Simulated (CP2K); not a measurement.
# BSiNH4O (SMILES OB1N[SiH2]1) at AM1

Aim: the energy difference between two shapes of BSiNH4O at AM1, from 2 runs. 

The calculation is run with CP2K 2026.2.

3 further runs of the same task are left out: 1 that didn't finish, 2 set aside as unsound or not needed.

## Step 1: The system as given

BSiNH4O has 8 atoms, charge 0, and is taken as a singlet. SMILES: `OB1N[SiH2]1`. Geometry: relaxed at GFN2-xTB. This is one conformer, not always the lowest.

Bond lengths: O1–B2 1.340 Å, B2–N3 1.399 Å, B2–Si4 1.905 Å, N3–Si4 1.772 Å, O1–H5 0.959 Å, N3–H6 1.008 Å, Si4–H7 1.467 Å, Si4–H8 1.467 Å. Some angles: O1–B2–N3 137.9°, O1–B2–Si4 159.4°, N3–B2–Si4 62.7°, B2–N3–Si4 72.8°, B2–Si4–N3 44.5°, B2–O1–H5 115.9°, B2–N3–H6 142.1°, Si4–N3–H6 145.2°, B2–Si4–H7 125.9°, B2–Si4–H8 125.9°.

## Step 2: A single-point energy at AM1

File molecule.inp:

```
&GLOBAL
  PROJECT molecule
  RUN_TYPE ENERGY
  PRINT_LEVEL MEDIUM
&END GLOBAL

&FORCE_EVAL
  METHOD QS
  &DFT
    &QS
      METHOD AM1
      EPS_DEFAULT 1.0E-10
      &SE
        &COULOMB
          CUTOFF [angstrom] 50
          RC_RANGE [angstrom] 0
        &END COULOMB
        &EXCHANGE
          CUTOFF [angstrom] 50
          RC_RANGE [angstrom] 0
        &END EXCHANGE
      &END SE
    &END QS
    &POISSON
      PERIODIC NONE
      POISSON_SOLVER ANALYTIC
    &END POISSON
    # self-consistent field
    &SCF
      SCF_GUESS ATOMIC
      EPS_SCF 1.0E-07
      MAX_SCF 150
      ADDED_MOS 4
      &DIAGONALIZATION
        ALGORITHM STANDARD
      &END DIAGONALIZATION
      &MIXING
        METHOD DIRECT_P_MIXING
        ALPHA 0.4
      &END MIXING
    &END SCF
    &PRINT
      &MOMENTS
        PERIODIC F
        REFERENCE COM
        MAX_MOMENT 1
      &END MOMENTS
      &MO ON
        ENERGIES T
        OCCUPATION_NUMBERS T
        NDIGITS 6
        &EACH
          QS_SCF 0
        &END EACH
        ADD_LAST NUMERIC
      &END MO
      &HIRSHFELD OFF
      &END HIRSHFELD
    &END PRINT
  &END DFT
  &SUBSYS
    &CELL
      ABC 12.5 14.8 12.2
      PERIODIC NONE
    &END CELL
    &COORD
      UNIT bohr
      O      1.5426779     3.4956343     1.2145459
      B      0.7373522     1.2004863     0.5071269
      N     -1.4254771     0.1241550    -0.5649714
      Si     0.7751657    -2.3521421    -0.0719419
      H      0.3762445     4.8581268     0.9598108
      H     -3.1633070     0.5660297    -1.2057209
      H     -0.2635223    -4.2870516     1.6201189
      H      1.4208662    -3.6052195    -2.4589494
    &END COORD
    &TOPOLOGY
      &CENTER_COORDINATES
      &END CENTER_COORDINATES
    &END TOPOLOGY
  &END SUBSYS
&END FORCE_EVAL
```

On the command line:

```sh
$ OMP_NUM_THREADS=1 cp2k.psmp -i molecule.inp -o molecule.out
```

Output:

```text
CP2K| version string:                                       CP2K version 2026.2
[...]
 GLOBAL| Method name                                                        CP2K
[...]
 GLOBAL| Run type                                                         ENERGY
[...]
                             - Atoms:                                          8
[...]
                             - Spherical basis functions:                     20
[...]
 Number of electrons:                                                         22
[...]
     1 P_Mix/Diag. 0.40E+00    0.0     0.75090073       -21.5375032374 -2.15E+01
[...]
    21 DIIS/Diag.  0.48E-07    0.0     0.00000006       -27.0690048760  1.42E-14
  *** SCF run converged in    21 steps ***
  Core-core repulsion energy [eV]:                           1193.48803628142696
  Core Hamiltonian energy [eV]:                             -1182.02171533285855
  Two-electron integral energy [eV]:                        -1496.10280648608864
  Electronic energy [eV]:                                   -1930.07311857590298
  Total energy [eV]:                                         -736.58508229447591
  Atomic reference energy [eV]:                               733.91701275603600
  Heat of formation [kcal/mol]:                               -61.52715008481062
[...]
 SE_DIPOLE| Moment [Debye]          0.75069082       0.10523563       0.32419555
 SE_DIPOLE| Derivative [a.u.]       0.00000000       0.00000000       0.00000000
 ENERGY| Total FORCE_EVAL ( QS ) energy [hartree]            -27.069004875950235
[...]
```

It took 0.47 s on 1 thread of Arm Neoverse N1, shared host; peak memory 0.14 GiB.

## Step 3: The distorted shape at the same level

File qs.inp:

```
&GLOBAL
   PROJECT_NAME qs
   RUN_TYPE ENERGY
   PRINT_LEVEL MEDIUM
&END

&FORCE_EVAL
   METHOD QUICKSTEP
   &DFT
      CHARGE 0
      MULTIPLICITY 1
      &QS
         METHOD AM1
         EPS_DEFAULT 1.0E-10
         &SE
            &COULOMB
               CUTOFF [angstrom] 50
               RC_RANGE [angstrom] 0
            &END
            &EXCHANGE
               CUTOFF [angstrom] 50
               RC_RANGE [angstrom] 0
            &END
         &END
      &END
      &POISSON
         PERIODIC NONE
         POISSON_SOLVER ANALYTIC
      &END
      &SCF
         SCF_GUESS ATOMIC
         EPS_SCF 1.0E-07
         MAX_SCF 150
         ADDED_MOS 4
         &DIAGONALIZATION
            ALGORITHM STANDARD
         &END
         &MIXING
            METHOD DIRECT_P_MIXING
            ALPHA 0.4
         &END
      &END
      &PRINT
         &MOMENTS
            PERIODIC F
            REFERENCE COM
            MAX_MOMENT 1
         &END
         &MO ON
            ENERGIES T
            OCCUPATION_NUMBERS T
            NDIGITS 6
            &EACH
               QS_SCF 0
            &END
            ADD_LAST NUMERIC
         &END
         &HIRSHFELD OFF
         &END
      &END
   &END
   &SUBSYS
      &CELL
         ABC [angstrom] 12.5 14.8 12.2
         PERIODIC NONE
      &END
      &COORD
         UNIT bohr
         O      1.5453972     3.5298024     1.1982753
         B      0.8136140     1.1291378     0.5324644
         N     -1.4132374     0.0855139    -0.5930603
         Si     0.7349863    -2.3580078    -0.0964214
         H      0.3816755     4.8312436     0.9686755
         H     -3.2364035     0.6523524    -1.1899076
         H     -0.2683789    -4.3130467     1.6372663
         H      1.3755827    -3.6058374    -2.4674532
      &END
      &TOPOLOGY
         &CENTER_COORDINATES
         &END
      &END
   &END
&END
```

On the command line:

```sh
$ OMP_NUM_THREADS=1 cp2k.psmp -i qs.inp > qs.out 2>&1
```

Output:

```text
CP2K| version string:                                       CP2K version 2026.2
[...]
 GLOBAL| Method name                                                        CP2K
[...]
 GLOBAL| Run type                                                         ENERGY
[...]
                             - Atoms:                                          8
[...]
                             - Spherical basis functions:                     20
[...]
 Number of electrons:                                                         22
[...]
     1 P_Mix/Diag. 0.40E+00    0.0     0.75022923       -21.5815358915 -2.16E+01
[...]
    19 DIIS/Diag.  0.44E-07    0.0     0.00000009       -27.0597736206 -1.63E-13
  *** SCF run converged in    19 steps ***
  Core-core repulsion energy [eV]:                           1187.68015414123943
  Core Hamiltonian energy [eV]:                             -1182.57112840200762
  Two-electron integral energy [eV]:                        -1482.88582560372538
  Electronic energy [eV]:                                   -1924.01404120387042
  Total energy [eV]:                                         -736.33388706263099
  Atomic reference energy [eV]:                               733.91701275603600
  Heat of formation [kcal/mol]:                               -55.73444996675200
[...]
 SE_DIPOLE| Moment [Debye]          0.74229535       0.43097391       0.26256054
 SE_DIPOLE| Derivative [a.u.]       0.00000000       0.00000000       0.00000000
 ENERGY| Total FORCE_EVAL ( QS ) energy [hartree]            -27.059773620635582
[...]
```

It took 0.47 s on 1 thread of Arm Neoverse N1, shared host; peak memory 0.14 GiB.

## Step 4: Summary of results

At AM1:

```
                              quantity           value
             first shape: total energy    -27.06900 Eh
            first shape: dipole moment          0.82 D
              first shape: HOMO energy        -9.86 eV
              first shape: LUMO energy        -0.32 eV
            first shape: HOMO–LUMO gap         9.54 eV
        first shape: heat of formation  -61.5 kcal/mol
         distorted shape: total energy    -27.05977 Eh
        distorted shape: dipole moment          0.90 D
          distorted shape: HOMO energy        -9.74 eV
          distorted shape: LUMO energy        -0.36 eV
        distorted shape: HOMO–LUMO gap         9.38 eV
    distorted shape: heat of formation  -55.7 kcal/mol
energy change with the atoms displaced        0.251 eV
```

In words: With the atoms displaced the energy rises by 0.25 eV (24.2 kJ/mol). The first shape isn't relaxed at this level, so the change isn't measured from a minimum.
